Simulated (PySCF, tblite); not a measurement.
**C₃H₁₃GeNSi: geometry, infrared bands and NMR shifts**

What infrared bands and NMR shifts should C₃H₁₃GeNSi (`CCC[N]([SiH3])[GeH3]`) show?

The runs use tblite 0.8.0 and PySCF 2.14.0, with density-fitted response routines of our own; the level of theory stands in each step. All values are computed, except where a source is named. Atoms count from 0, in the outputs and in this text.

## Step 1: The starting structure

19 atoms, charge 0, multiplicity 1; geometry from: force field or distance geometry start.

Bonds of the start (Å): C0–C1 1.54, C1–C2 1.54, C2–N3 1.48, N3–Si4 1.82, N3–Ge5 1.87, C0–H6 1.11, C0–H7 1.10, C0–H8 1.11, C1–H9 1.10, C1–H10 1.11, C2–H11 1.11, C2–H12 1.11, Si4–H13 1.47, Si4–H14 1.46, Si4–H15 1.48, Ge5–H16 1.54, Ge5–H17 1.55, Ge5–H18 1.56.

## Step 2: Geometry optimisation with GFN2-xTB

What the job is given:

```
{"job": {"kind": "relax", "xc": "GFN2-xTB", "basis": "xTB"}, "charge": 0, "multiplicity": 1}
C      2.784700     0.482600    -0.168700
C      1.368000     0.337700    -0.758200
C      0.417800    -0.278700     0.282200
N     -0.911400    -0.512500    -0.335500
Si    -1.867600    -1.625400     0.734100
Ge    -1.895000     1.077700    -0.433100
H      3.447500     0.938800    -0.933500
H      3.190900    -0.501300     0.126400
H      2.759400     1.145400     0.724300
H      1.010000     1.333400    -1.061200
H      1.418100    -0.324200    -1.646600
H      0.322800     0.385400     1.171800
H      0.850500    -1.237300     0.625800
H     -3.190200    -1.848100     0.132500
H     -1.177200    -2.907100     0.844700
H     -2.019100    -1.029500     2.077000
H     -3.352800     0.772300    -0.834000
H     -1.282600     2.005800    -1.507700
H     -1.883400     1.794300     0.952300
```

Started as:

```sh
$ OMP_NUM_THREADS=1 python probes_run.py task.json out
```

This one command runs all jobs of the session in turn.

**Question.** This job is followed by: GFN2-xTB harmonic vibrations, gas phase; GIAO PBE0/pcSseg-1 NMR shielding, non-relativistic, gas phase. Predict these results of the whole session: strongest single infrared mode (GFN2-xTB); zero-point energy (GFN2-xTB); 13C shifts against TMS (PBE0/pcSseg-1); 1H shifts against TMS (PBE0/pcSseg-1, means over atoms taken as alike); 15N shifts against NH3 (PBE0/pcSseg-1); 29Si shifts against TMS (PBE0/pcSseg-1); 73Ge shifts against GeMe4 (PBE0/pcSseg-1); surface potential, least and greatest.

As calculated:

| quantity | value |
| --- | --- |
| strongest single infrared mode (GFN2-xTB) | 760 cm⁻¹, 456 km/mol |
| zero-point energy (GFN2-xTB) | 90.8 kcal/mol |
| 13C shifts against TMS (PBE0/pcSseg-1) | 61.2, 30.1, 12.9 ppm |
| 1H shifts against TMS (PBE0/pcSseg-1, means over atoms taken as alike) | 4.75, 4.51, 3.01, 1.53, 0.93 ppm |
| 15N shifts against NH3 (PBE0/pcSseg-1) | 15.6 ppm |
| 29Si shifts against TMS (PBE0/pcSseg-1) | -46.9 ppm |
| 73Ge shifts against GeMe4 (PBE0/pcSseg-1) | -119 ppm |
| surface potential, least and greatest | -0.67 V and 1.11 V |

What this shows: Over 218 steps the energy fell by 0.490 eV; of the close pairs, N3–Si4 changed most, 1.816 to 1.731 Å. No mode is imaginary among the 51: a minimum at this level. The strongest single mode, at 760 cm⁻¹, is carried by H18, H16, H17. GFN2-xTB is a fitted tight-binding method: band positions and strengths are rough. Its intensities can rank the bands wrongly. At PBE0/pcSseg-1: Shielding is most anisotropic at Ge5 (span 365 ppm, paramagnetic term -1307 ppm). Spin-orbit coupling is left out, which matters for shieldings and couplings at and beside the heavy atoms.

Wall-clock, with 19 atoms in the input: PBE0/pcSseg-1 NMR shielding in PySCF, 49 s, on one thread of Arm Neoverse V1. The hosts were shared with other jobs, which can slow a run.
